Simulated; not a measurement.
# RbTl: one candidate structure

Aim: relax RbTl from this start, CuPt (L1_1) type (R-3m, No. 166), and see where it ends.


Method: DFT PBE, scalar-relativistic, plane waves, PAW.

2 further runs of the same task are left out: 2 that didn't finish.

### 1 The system as given

The structure is trigonal, space group R-3m (No. 166). The conventional cell has a = 3.667 Å, b = 3.667 Å, c = 17.521 Å, α = 90.00°, β = 90.00°, γ = 120.00°. Rb (site symmetry -3m) is surrounded by 6 Tl at 3.61 Å and 6 Rb at 3.67 Å. Around Tl (site symmetry -3m) lie 6 Rb at 3.61 Å and 6 Tl at 3.67 Å.

Structure file:

```xyz
2
Lattice="1.8336 1.0586 5.8404 -1.8336 1.0586 5.8404 0.0000 -2.1173 5.8404" Properties=species:S:1:pos:R:3 pbc="T T T"
Rb    0.0000    0.0000    0.0000
Tl    0.0000    0.0000    8.7607
```

This is candidate A: CuPt (L1_1) type (R-3m, No. 166).

### 2 Probe: one point at the start (candidate A)

Input file input.yaml:

```yaml
crystal:
  lattice:
    - [1.8336255122, 1.058644183, 5.8404368166]
    - [-1.8336255122, 1.058644183, 5.8404368166]
    - [0.0, -2.1172883661, 5.8404368166]
  atoms:
    - { symbol: Rb, position: [0.0, 0.0, 0.0] }
    - { symbol: Tl, position: [0.5, 0.5, 0.5] }
basis:
  ecutwfc: 420
kpoints:
  mp_grid: { grid: [6, 6, 6] }
hamiltonian:
  xc: pbe
scf:
  occupations: { method: gaussian, width: 0.1 }
  lower_state_search: "off"
output:
  forces: true
  stress: true
  eigenvalues: true
```

The run is started by

```console
> dft run input.yaml --threads 1 --pin off --max-ram 2560MiB --backend cpu --events-out ev --progress --plain --runs-dir out
```

Log:

```text
[... 33 lines left out ...]
SCF 1 converged in 7 iterations: F = -14711.035838 eV  dr2 = 5.54e-8
SCF converged after 7 iterations
Free energy (F): -14711.035838 eV
Harris-Foulkes:  -14711.035838 eV  (|F-HF|=1.95e-8)
Internal energy: -14711.029633 eV  (E = F + TS)
E sigma→0 (E₀):  -14711.032735 eV
Entropy (-TS):   -0.006205 eV (-3.102 meV/atom)
Fermi energy:    8.228672 eV
--- Per-component energies (eV) ---
  E_band       = -78.705654
  E_kinetic    = 527.960771
  E_local      = -1516.386372  (includes V_loc(G=0)·N_el)
  E_nonlocal   = 490.846664
  E_hartree    = 504.382583
  E_xc         = -361.792871
  E_vxc        = -279.813677  (∫ρ·V_xc dr)
  E_paw        = -12782.424884  (= ΣΔE_a)
  E_vpaw       = -310.084084  (= ΣTr[D̂ρ^β])
  E_aug_tail   = 0.000033  (compensation charges beyond the density's cutoff)
  E_ewald      = -1573.615556
  E_smearing   = -0.006205  (= −TS)
  E_closure    = -0.000000  (closes the sum)
  Σ components = -14711.035838   (vs F -14711.035838, Δ=0.00e0)
--- Forces (eV/Å), atoms counted from 1 ---
  atom   1  Rb    -0.00000000     0.00000000     0.00000000
  atom   2  Tl    -0.00000000    -0.00000000     0.00000000
  max |Σ_I F_I| component: 1.68e-29 eV/Å
--- Stress (GPa, compression-positive) ---
        4.154870       0.000000       0.000000
        0.000000       4.154870      -0.000000
        0.000000      -0.000000       5.406266
  P = ⅓ Tr σ = 4.5720 GPa (45.720 kbar)
--- Band table (eV; the first three rows and the last of 32) ---
  k-point 0: bands = ["-20.2991", "-4.4359", "-3.9037", "-3.9037", "-3.3462", "-3.1807", "-3.1807", "-3.1047", "-3.1047", "0.3373", "8.1939", "8.5455", "13.2485", "13.2485", "15.0207"]
  k-point 1: bands = ["-20.2628", "-4.4065", "-4.2655", "-3.9829", "-3.2950", "-3.1793", "-3.1149", "-3.1087", "-3.0981", "0.8030", "8.1168", "9.4134", "11.7980", "12.5734", "13.8297"]
  k-point 2: bands = ["-20.1887", "-4.8838", "-4.3513", "-4.1315", "-3.3056", "-3.1296", "-3.1031", "-3.0724", "-2.9661", "2.0778", "8.0681", "8.3696", "10.5062", "12.2567", "12.4643"]
  k-point 31: bands = ["-20.2983", "-4.5840", "-3.9263", "-3.9263", "-3.3185", "-3.1689", "-3.1689", "-3.0876", "-3.0876", "0.9698", "5.8348", "10.5042", "12.8812", "12.8813", "15.1489"]
```

It took 1.9 s on 1 thread of Intel Xeon Platinum 8488C (Sapphire Rapids), shared host; peak memory 0.36 GiB.

Read-out: pressure 4.6 GPa, largest force 0.00 eV/Å, gap on this mesh none (metal). With stress or forces this large, a rough relaxation on a coarse mesh goes ahead of the careful one.

### 3 Rough relaxation on the coarse mesh (candidate A)

Edit input.yaml of step 2 so:

```diff
@@ -21 +21,6 @@
   eigenvalues: true
+relax:
+  adjacent_minimum: "off"
+  f_tol: 0.04
+  max_steps: 70
+  cell: { stress_tol: 0.4 }
```

The run is started by

```console
> dft run input.yaml --threads 1 --pin off --max-ram 2560MiB --backend cpu --events-out ev --progress --plain --runs-dir out
```

Log:

```text
Warning: RAYON_NUM_THREADS=1 ignored (pool sized by the plan → 1); use --threads N
basis.fft_grid_basis auto: the FFT boxes are laid along the combinations [[1, 0, -1], [0, 1, -1], [0, 0, 1]] of the cell's own vectors, 3.667, 3.667 and 6.212 Å long. The dense box has 25×25×45 points. Along the cell's own vectors, as sized, it would have 45×45×45, 3.24 times as many. Of the 12 symmetry operations that the crystal satisfies within crystal.symmetry.tolerance (time reversal apart; of a slab, those that keep its plane) the dense box along the cell's own vectors carries 12, and the one as laid loses 8 of those. basis.fft_grid_basis: typed keeps the cell's own vectors: state it where this run's energies or levels are differenced outside the engine with another run's, or held beside a run that keeps those vectors.
Engine: dft, x86_64-unknown-linux-gnu
Pseudopotentials: kind: paw
Pseudopotential: Rb, paw, valence charge 9, recommended cutoff 420 eV (normal), Rb.paw
Pseudopotential: Tl, paw, valence charge 13, recommended cutoff 420 eV (normal), Tl.paw
Functional definition: PBE
  parameter kappa = 0.804
  parameter beta = 0.06672455060314922
  exchange = pbe_x(kappa = kappa, mu = beta*pi^2/3)
  correlation = pbe_c(beta = beta)
Crystal: 2 atoms, lattice volume = 68.023 Å³
Basis set: ecut = 420 eV, 1315 PW (Γ), FFT grids on a1−a3, a2−a3, a3, exchange–correlation on 50×50×90 points (8 copies of the dense FFT grid, shifted against one another)
Bands: 15, of which v1, the nominal top of the filled ones, is band 11 counted from 1 (10 counted from 0)
Symmetry: 12 space group operations
Space group: R-3m (ITA 166), of the structure as read, at distance tolerance 4.1e-5 Å
k-points: 32 of 216
Non-local potential: Rb, projectors of the file, l = 0: 3, l = 1: 2, l = 2: 2
Non-local potential: Tl, projectors of the file, l = 0: 2, l = 1: 2, l = 2: 2, l = 3: 1
PAW form: soft (Blöchl's): semilocal exchange-correlation on the pseudo side does not see the compensation charge
PAW one-centre angular grid: Rb, 110 points (default); XC on 64 Gauss nodes
PAW one-centre angular grid: Tl, 590 points (default); XC on 64 Gauss nodes
Initial density: superposition of atomic densities (neutral atoms: chi_scale 0, normalization atom), corrected by the library's trained network
Initial wavefunctions: pseudopotential atomic-orbital guess
Functional: x = pbe(κ = 0.804, μ = 0.2195149727645171), c = pbe(β = 0.06672455060314922)
SCF iter   1: F=—  HF=-14711.036769 eV  |F-HF|=—  |Δ(HF+E_count)|=         —  Δρ=1.37e-3  dr2=5.07e-3  ethr=1.77e-3  ⟨swp⟩=7.0  Hψ=2875  notcnv=0
preconditioner: auto → Kerker (q_TF=auto, 2.260 Å⁻¹)  [metal: Δε(μ)=0.044 eV  Ē_g=13.033 eV  σ=0.100 eV  W_gap=0.24  n_scr=16 (ndim 8)  ℏωp=20.1 eV  f_vac=0.000  D(μ)=1.37/eV (n_scr^D=2)]
SCF iter   2: F=—  HF=-14711.036269 eV  |F-HF|=—  |Δ(HF+E_count)|=   5.00e-4  Δρ=9.52e-4  dr2=2.47e-3  ethr=2.30e-5  ⟨swp⟩=2.3  Hψ=1027  notcnv=0
SCF iter   3: F=—  HF=-14711.035926 eV  |F-HF|=—  |Δ(HF+E_count)|=   3.42e-4  Δρ=4.33e-4  dr2=4.25e-4  ethr=1.12e-5  ⟨swp⟩=2.0  Hψ=513  notcnv=0
SCF iter   4: F=—  HF=-14711.035841 eV  |F-HF|=—  |Δ(HF+E_count)|=   8.56e-5  Δρ=2.43e-4  dr2=5.28e-5  ethr=1.93e-6  ⟨swp⟩=2.0  Hψ=532  notcnv=0
SCF iter   5: F=—  HF=-14711.035838 eV  |F-HF|=—  |Δ(HF+E_count)|=   3.04e-6  Δρ=6.59e-5  dr2=4.34e-6  ethr=2.40e-7  ⟨swp⟩=2.8  Hψ=820  notcnv=0
SCF iter   6: F=—  HF=-14711.035837 eV  |F-HF|=—  |Δ(HF+E_count)|=   3.88e-7  Δρ=1.88e-5  dr2=3.32e-7  ethr=1.97e-8  ⟨swp⟩=2.6  Hψ=805  notcnv=0
SCF iter   7: F=-14711.035838 eV  HF=-14711.035838 eV  |F-HF|=1.91e-8  |Δ(HF+E_count)|=   2.36e-7  Δρ=8.17e-6  dr2=5.50e-8  ethr=4.55e-10  ⟨swp⟩=6.4  Hψ=2480  notcnv=0
SCF 1 converged in 7 iterations: F = -14711.035838 eV  dr2 = 5.50e-8
relax step   1: F+E_penalty+E_count = -14711.03583761 eV  Δ(F+E_penalty+E_count) = +0.000e0 eV  max|allowed force component| = 5.469e-29 eV/Å  Δτ_max = 0.0000 Å  P = +4.572 GPa  Ω = 68.023 Å³  (7 SCF iters, dr2 threshold 1.00e-7 eV, accepted)
Crystal: 2 atoms, lattice volume = 76.349 Å³
Basis set: ecut = 420 eV, 1491 PW (Γ), FFT grids on a1−a3, a2−a3, a3, exchange–correlation on 50×50×90 points (8 copies of the dense FFT grid, shifted against one another)
Initial density: handed on by an earlier stage of this run
Initial wavefunctions: those handed on with the density
iter 1 solved again at ethr=4.61e-5 eV; its pass at ethr=3.10e-3 eV (dr2=1.01e-2 eV) is discarded
SCF iter   1: F=—  HF=-14711.202978 eV  |F-HF|=—  |Δ(HF+E_count)|=         —  Δρ=2.51e-3  dr2=1.10e-2  ethr=4.61e-5  ⟨swp⟩=2.1  Hψ=3605  notcnv=0
preconditioner: auto → Kerker (q_TF=auto, 2.217 Å⁻¹)  [metal: Δε(μ)=0.060 eV  Ē_g=12.898 eV  σ=0.100 eV  W_gap=0.33  n_scr=16 (ndim 8)  ℏωp=19.0 eV  f_vac=0.000  D(μ)=1.26/eV (n_scr^D=2)]
SCF iter   2: F=—  HF=-14711.200712 eV  |F-HF|=—  |Δ(HF+E_count)|=   2.27e-3  Δρ=1.48e-3  dr2=3.84e-3  ethr=4.61e-5  ⟨swp⟩=2.1  Hψ=706  notcnv=0
SCF iter   3: F=—  HF=-14711.199817 eV  |F-HF|=—  |Δ(HF+E_count)|=   8.95e-4  Δρ=3.49e-4  dr2=2.08e-4  ethr=1.75e-5  ⟨swp⟩=2.8  Hψ=712  notcnv=0
SCF iter   4: F=—  HF=-14711.199806 eV  |F-HF|=—  |Δ(HF+E_count)|=   1.07e-5  Δρ=7.28e-5  dr2=4.67e-6  ethr=9.46e-7  ⟨swp⟩=2.5  Hψ=632  notcnv=0
SCF iter   5: F=—  HF=-14711.199810 eV  |F-HF|=—  |Δ(HF+E_count)|=   4.19e-6  Δρ=1.78e-5  dr2=3.64e-7  ethr=2.12e-8  ⟨swp⟩=3.0  Hψ=739  notcnv=0
SCF iter   6: F=-14711.199810 eV  HF=-14711.199810 eV  |F-HF|=7.91e-9  |Δ(HF+E_count)|=   2.67e-7  Δρ=5.07e-6  dr2=5.62e-8  ethr=9.09e-10  ⟨swp⟩=6.1  Hψ=2323  notcnv=0
SCF 2 converged in 6 iterations: F = -14711.199810 eV  dr2 = 5.62e-8
relax step   2: F+E_penalty+E_count = -14711.19981030 eV  Δ(F+E_penalty+E_count) = -1.640e-1 eV  max|allowed force component| = 7.152e-29 eV/Å  Δτ_max = 0.0000 Å  P = +1.962 GPa  Ω = 76.349 Å³  energy of the carried Pulay correction = -9.710e-4 eV  (6 SCF iters, dr2 threshold 2.00e-7 eV, accepted)
Crystal: 2 atoms, lattice volume = 84.403 Å³
Basis set: ecut = 420 eV, 1677 PW (Γ), FFT grids on a1−a3, a2−a3, a3, exchange–correlation on 50×50×90 points (8 copies of the dense FFT grid, shifted against one another)
iter 1 solved again at ethr=4.35e-5 eV; its pass at ethr=3.10e-3 eV (dr2=9.57e-3 eV) is discarded
SCF iter   1: F=—  HF=-14711.266336 eV  |F-HF|=—  |Δ(HF+E_count)|=         —  Δρ=2.16e-3  dr2=1.00e-2  ethr=4.35e-5  ⟨swp⟩=1.5  Hψ=3406  notcnv=0
preconditioner: auto → Kerker (q_TF=auto, 2.181 Å⁻¹)  [metal: Δε(μ)=0.057 eV  Ē_g=12.722 eV  σ=0.100 eV  W_gap=0.31  n_scr=16 (ndim 8)  ℏωp=18.1 eV  f_vac=0.000  D(μ)=1.32/eV (n_scr^D=2)]
SCF iter   2: F=—  HF=-14711.264609 eV  |F-HF|=—  |Δ(HF+E_count)|=   1.73e-3  Δρ=1.34e-3  dr2=3.80e-3  ethr=4.35e-5  ⟨swp⟩=1.3  Hψ=559  notcnv=0
SCF iter   3: F=—  HF=-14711.263906 eV  |F-HF|=—  |Δ(HF+E_count)|=   7.03e-4  Δρ=2.82e-4  dr2=1.43e-4  ethr=1.73e-5  ⟨swp⟩=2.7  Hψ=672  notcnv=0
SCF iter   4: F=—  HF=-14711.263925 eV  |F-HF|=—  |Δ(HF+E_count)|=   1.90e-5  Δρ=8.31e-5  dr2=9.01e-6  ethr=6.52e-7  ⟨swp⟩=2.5  Hψ=660  notcnv=0
SCF iter   5: F=—  HF=-14711.263932 eV  |F-HF|=—  |Δ(HF+E_count)|=   7.71e-6  Δρ=2.09e-5  dr2=1.24e-6  ethr=4.09e-8  ⟨swp⟩=2.0  Hψ=690  notcnv=0
SCF iter   6: F=-14711.263932 eV  HF=-14711.263933 eV  |F-HF|=9.04e-8  |Δ(HF+E_count)|=   1.78e-7  Δρ=7.26e-6  dr2=1.73e-7  ethr=9.09e-10  ⟨swp⟩=6.8  Hψ=2502  notcnv=0
SCF 3 converged in 6 iterations: F = -14711.263932 eV  dr2 = 1.73e-7
relax step   3: F+E_penalty+E_count = -14711.26393242 eV  Δ(F+E_penalty+E_count) = -6.412e-2 eV  max|allowed force component| = 8.835e-29 eV/Å  Δτ_max = 0.0000 Å  P = +0.653 GPa  Ω = 84.403 Å³  energy of the carried Pulay correction = -1.747e-3 eV  (6 SCF iters, dr2 threshold 2.00e-7 eV, accepted)
Crystal: 2 atoms, lattice volume = 89.772 Å³
Basis set: ecut = 420 eV, 1749 PW (Γ), FFT grids on a1−a3, a2−a3, a3, exchange–correlation on 50×50×90 points (8 copies of the dense FFT grid, shifted against one another)
iter 1 solved again at ethr=1.70e-5 eV; its pass at ethr=3.10e-3 eV (dr2=3.74e-3 eV) is discarded
SCF iter   1: F=—  HF=-14711.280654 eV  |F-HF|=—  |Δ(HF+E_count)|=         —  Δρ=1.25e-3  dr2=3.70e-3  ethr=1.70e-5  ⟨swp⟩=2.1  Hψ=3531  notcnv=0
preconditioner: auto → Kerker (q_TF=auto, 2.158 Å⁻¹)  [metal: Δε(μ)=0.029 eV  Ē_g=12.605 eV  σ=0.100 eV  W_gap=0.16  n_scr=16 (ndim 8)  ℏωp=17.5 eV  f_vac=0.000  D(μ)=1.15/eV (n_scr^D=2)]
SCF iter   2: F=—  HF=-14711.280022 eV  |F-HF|=—  |Δ(HF+E_count)|=   6.32e-4  Δρ=7.85e-4  dr2=1.42e-3  ethr=1.68e-5  ⟨swp⟩=1.0  Hψ=480  notcnv=0
SCF iter   3: F=—  HF=-14711.279711 eV  |F-HF|=—  |Δ(HF+E_count)|=   3.11e-4  Δρ=1.61e-4  dr2=6.92e-5  ethr=6.44e-6  ⟨swp⟩=1.9  Hψ=512  notcnv=0
SCF iter   4: F=—  HF=-14711.279702 eV  |F-HF|=—  |Δ(HF+E_count)|=   9.10e-6  Δρ=5.68e-5  dr2=4.37e-6  ethr=3.15e-7  ⟨swp⟩=2.7  Hψ=656  notcnv=0
SCF iter   5: F=—  HF=-14711.279705 eV  |F-HF|=—  |Δ(HF+E_count)|=   3.16e-6  Δρ=1.42e-5  dr2=4.99e-7  ethr=1.98e-8  ⟨swp⟩=3.0  Hψ=814  notcnv=0
SCF iter   6: F=-14711.279705 eV  HF=-14711.279705 eV  |F-HF|=1.21e-8  |Δ(HF+E_count)|=   1.03e-7  Δρ=4.69e-6  dr2=5.39e-8  ethr=9.09e-10  ⟨swp⟩=5.6  Hψ=2225  notcnv=0
SCF 4 converged in 6 iterations: F = -14711.279705 eV  dr2 = 5.39e-8
relax step   4: F+E_penalty+E_count = -14711.27970494 eV  Δ(F+E_penalty+E_count) = -1.577e-2 eV  max|allowed force component| = 1.683e-29 eV/Å  Δτ_max = 0.0000 Å  P = +0.078 GPa  Ω = 89.772 Å³  energy of the carried Pulay correction = -2.192e-3 eV  (6 SCF iters, dr2 threshold 2.00e-7 eV, accepted)
Crystal: 2 atoms, lattice volume = 91.347 Å³
Basis set: ecut = 420 eV, 1797 PW (Γ), FFT grids on a1−a3, a2−a3, a3, exchange–correlation on 50×50×90 points (8 copies of the dense FFT grid, shifted against one another)
iter 1 solved again at ethr=1.77e-6 eV; its pass at ethr=3.10e-3 eV (dr2=3.90e-4 eV) is discarded
SCF iter   1: F=—  HF=-14711.281741 eV  |F-HF|=—  |Δ(HF+E_count)|=         —  Δρ=3.94e-4  dr2=3.77e-4  ethr=1.77e-6  ⟨swp⟩=2.6  Hψ=3459  notcnv=0
preconditioner: auto → Kerker (q_TF=auto, 2.152 Å⁻¹)  [metal: Δε(μ)=0.039 eV  Ē_g=12.553 eV  σ=0.100 eV  W_gap=0.21  n_scr=16 (ndim 8)  ℏωp=17.4 eV  f_vac=0.000  D(μ)=1.12/eV (n_scr^D=2)]
SCF iter   2: F=—  HF=-14711.281680 eV  |F-HF|=—  |Δ(HF+E_count)|=   6.08e-5  Δρ=2.51e-4  dr2=1.58e-4  ethr=1.72e-6  ⟨swp⟩=1.0  Hψ=480  notcnv=0
SCF iter   3: F=—  HF=-14711.281642 eV  |F-HF|=—  |Δ(HF+E_count)|=   3.81e-5  Δρ=3.52e-5  dr2=3.75e-6  ethr=7.19e-7  ⟨swp⟩=2.1  Hψ=545  notcnv=0
SCF iter   4: F=—  HF=-14711.281634 eV  |F-HF|=—  |Δ(HF+E_count)|=   8.12e-6  Δρ=1.69e-5  dr2=4.27e-7  ethr=1.71e-8  ⟨swp⟩=2.6  Hψ=689  notcnv=0
SCF iter   5: F=—  HF=-14711.281637 eV  |F-HF|=—  |Δ(HF+E_count)|=   3.25e-6  Δρ=4.54e-6  dr2=1.90e-8  ethr=1.94e-9  ⟨swp⟩=2.8  Hψ=827  notcnv=0
SCF iter   6: F=—  HF=-14711.281637 eV  |F-HF|=—  |Δ(HF+E_count)|=   1.28e-8  Δρ=1.18e-6  dr2=2.71e-9  ethr=8.66e-11  ⟨swp⟩=2.0  Hψ=554  notcnv=0
SCF iter   7: F=-14711.281637 eV  HF=-14711.281637 eV  |F-HF|=2.91e-11  |Δ(HF+E_count)|=   1.45e-9  Δρ=4.04e-7  dr2=4.58e-10  ethr=5.82e-12  ⟨swp⟩=4.1  Hψ=1660  notcnv=0
SCF 5 converged in 7 iterations: F = -14711.281637 eV  dr2 = 4.58e-10
relax step   5: F+E_penalty+E_count = -14711.28163746 eV  Δ(F+E_penalty+E_count) = -1.933e-3 eV  max|allowed force component| = 7.573e-29 eV/Å  Δτ_max = 0.0000 Å  P = -0.058 GPa  Ω = 91.347 Å³  energy of the carried Pulay correction = -2.311e-3 eV  (7 SCF iters, accepted)
Basis set: ecut = 420 eV, 1797 PW (Γ), FFT grids on a1−a3, a2−a3, a3, exchange–correlation on 60×60×90 points (8 copies of the dense FFT grid, shifted against one another)
Initial wavefunctions: pseudopotential atomic-orbital guess (no wavefunctions were taken with the density)
iter 1 solved again at ethr=6.10e-7 eV; its pass at ethr=3.10e-3 eV (dr2=1.34e-4 eV) is discarded
SCF iter   1: F=—  HF=-14711.284205 eV  |F-HF|=—  |Δ(HF+E_count)|=         —  Δρ=1.23e-4  dr2=2.60e-6  ethr=6.10e-7  ⟨swp⟩=3.0  Hψ=4258  notcnv=0
preconditioner: auto → Kerker (q_TF=auto, 2.152 Å⁻¹)  [metal: Δε(μ)=0.028 eV  Ē_g=12.540 eV  σ=0.100 eV  W_gap=0.15  n_scr=16 (ndim 8)  ℏωp=17.4 eV  f_vac=0.000  D(μ)=1.11/eV (n_scr^D=2)]
SCF iter   2: F=—  HF=-14711.284236 eV  |F-HF|=—  |Δ(HF+E_count)|=   3.06e-5  Δρ=6.08e-5  dr2=4.44e-7  ethr=1.18e-8  ⟨swp⟩=2.0  Hψ=706  notcnv=0
SCF iter   3: F=—  HF=-14711.284247 eV  |F-HF|=—  |Δ(HF+E_count)|=   1.13e-5  Δρ=1.00e-5  dr2=2.81e-8  ethr=2.02e-9  ⟨swp⟩=2.0  Hψ=837  notcnv=0
SCF iter   4: F=—  HF=-14711.284248 eV  |F-HF|=—  |Δ(HF+E_count)|=   2.56e-7  Δρ=8.82e-7  dr2=3.01e-9  ethr=1.28e-10  ⟨swp⟩=2.1  Hψ=725  notcnv=0
SCF iter   5: F=-14711.284248 eV  HF=-14711.284248 eV  |F-HF|=1.82e-10  |Δ(HF+E_count)|=  4.93e-10  Δρ=4.04e-7  dr2=3.58e-10  ethr=5.82e-12  ⟨swp⟩=5.1  Hψ=1972  notcnv=0
SCF 6 converged in 5 iterations: F = -14711.284248 eV  dr2 = 3.58e-10
relax step   6: F+E_penalty+E_count = -14711.28424755 eV  Δ(F+E_penalty+E_count) = -2.610e-3 eV  max|allowed force component| = 7.363e-29 eV/Å  Δτ_max = 0.0000 Å  P = -0.000 GPa  Ω = 91.347 Å³  stress off target by 1.95e-1 GPa  SCF on the basis re-selected at this cell (its energy is not comparable with the rows above)  (5 SCF iters)
basis re-selected at this cell: Δ(F+E_penalty+E_count) = -2.610e-3 eV, ΔP = +0.057 GPa vs the last step (what re-selecting the basis moved, of the pressure what is left beyond the Pulay correction that the steps carried, after the strain that the cell walked since its last selection, with what the two solves' SCF thresholds leave and, on support functions, any second-order correction that the steps lacked; it is no measure of the basis error at this ecutwfc). The dense FFT grid was sized anew with the basis: this SCF ran on 30×30×45 points, the steps before it on 25×25×45, so part of this shift can come from that change (see relax.cell in the input reference). This SCF's stress stands 1.95e-1 GPa from its target on what of the cell is left free (relax.cell.stress_tol is 4.00e-1 GPa) and its largest allowed force component is 7.36e-29 eV/Å (relax.f_tol is 4.00e-2 eV/Å): within both
SCF converged after 5 iterations
Free energy (F): -14711.284248 eV
Harris-Foulkes:  -14711.284248 eV  (|F-HF|=1.82e-10)
Internal energy: -14711.278682 eV  (E = F + TS)
E sigma→0 (E₀):  -14711.281465 eV
Entropy (-TS):   -0.005565 eV (-2.783 meV/atom)
Fermi energy:    5.513012 eV
--- Per-component energies (eV) ---
  E_band       = -139.112337
  E_kinetic    = 524.273419
  E_local      = -1747.298150  (includes V_loc(G=0)·N_el)
  E_nonlocal   = 490.724475
  E_hartree    = 589.933530
  E_xc         = -359.979871
  E_vxc        = -277.222311  (∫ρ·V_xc dr)
  E_paw        = -12782.000475  (= ΣΔE_a)
  E_vpaw       = -309.456982  (= ΣTr[D̂ρ^β])
  E_aug_tail   = 0.000033  (compensation charges beyond the density's cutoff)
  E_ewald      = -1426.931642
  E_smearing   = -0.005565  (= −TS)
  E_closure    = -0.000000  (closes the sum)
  Σ components = -14711.284248   (vs F -14711.284248, Δ=0.00e0)
--- Forces (eV/Å), atoms counted from 1 ---
  atom   1  Rb    -0.00000000    -0.00000000    -0.00000000
  atom   2  Tl     0.00000000     0.00000000    -0.00000000
  max |Σ_I F_I| component: 1.89e-28 eV/Å
--- Stress (GPa, compression-positive) ---
        0.096808      -0.000000      -0.000000
       -0.000000       0.096808       0.000000
       -0.000000       0.000000      -0.194534
  P = ⅓ Tr σ = -0.0003 GPa (-0.003 kbar)
--- Band table (eV; the first three rows and the last of 32) ---
  k-point 0: bands = ["-22.9543", "-7.0251", "-6.8747", "-6.8747", "-6.0855", "-5.9895", "-5.9895", "-5.9734", "-5.9734", "-1.5593", "5.3611", "5.5363", "10.1463", "10.1463", "10.7690"]
  k-point 1: bands = ["-22.9438", "-7.0169", "-7.0115", "-6.9064", "-6.0666", "-5.9915", "-5.9885", "-5.9765", "-5.9468", "-1.2548", "5.3080", "6.2033", "8.1489", "9.3317", "9.8136"]
  k-point 2: bands = ["-22.9227", "-7.2800", "-6.9849", "-6.9683", "-6.0501", "-6.0000", "-5.9894", "-5.9608", "-5.8900", "-0.4661", "5.3649", "5.5089", "7.6005", "8.6113", "8.8226"]
  k-point 31: bands = ["-22.9541", "-7.0676", "-6.8805", "-6.8805", "-6.0724", "-5.9825", "-5.9825", "-5.9725", "-5.9725", "-1.2792", "3.4129", "7.9079", "9.5669", "9.5669", "11.1037"]
--- Relaxed structure (5 steps of the walk, 5 accepted, 1 SCFs on fresh bases) ---
  F+E_penalty+E_count = -14711.28424755 eV   max|allowed force component| = 7.363e-29 eV/Å   (the final SCF, on the basis selected at the relaxed cell)
  cell:  # Å, volume = 91.3466 Å³
    - [2.0469496280021873, 1.1818069187267077, 6.293433597654725]
    - [-2.0469496280021873, 1.1818069187267077, 6.293433597654725]
    - [6.659528648082779e-35, -2.3636138375072933, 6.293433597644607]
  atoms:
    - { symbol: Rb, position: [6.994743393936239e-35, 6.994743393936239e-35, 8.131769634039509e-35] }
    - { symbol: Tl, position: [0.5, 0.5, 0.49999999999999994] }
```

Run time: 11 s. Hardware: 1 thread of Intel Xeon Platinum 8488C (Sapphire Rapids), shared host; peak memory 0.41 GiB.

The steps of the relaxation:

| step | E - E(step 1) (eV/cell) | largest force component (eV/Å) | pressure (GPa) | volume (Å³) |
| --- | --- | --- | --- | --- |
| 1 | 0.0000 | 0.0000 | 4.57 | 68.02 |
| 2 | -0.1640 | 0.0000 | 1.96 | 76.35 |
| 3 | -0.2281 | 0.0000 | 0.65 | 84.40 |
| 4 | -0.2439 | 0.0000 | 0.08 | 89.77 |
| 5 | -0.2458 | 0.0000 | -0.06 | 91.35 |
| 6 | -0.2484 | 0.0000 | 0.00 | 91.35 |

Step 1 is the start. Step 6 repeats the geometry before it on a plane-wave basis chosen anew for that cell, so its energy need not be comparable with the rows above.

Lengths and angles in the start's conventional setting:

|  | before | after | change |
| --- | --- | --- | --- |
| a (Å) | 3.667 | 4.094 | +11.6 % |
| b (Å) | 3.667 | 4.094 | +11.6 % |
| c (Å) | 17.521 | 18.880 | +7.8 % |
| volume (Å³/atom) | 34.01 | 45.67 | +34.3 % |
| shortest distance (Å) | 3.607 | 3.936 | +9.1 % |
| space group (0.01 Å) | R-3m | R-3m | same |

The run keeps the 12 symmetry operations of the start, so it could not have lowered the symmetry.

[end of part 1 of 2]
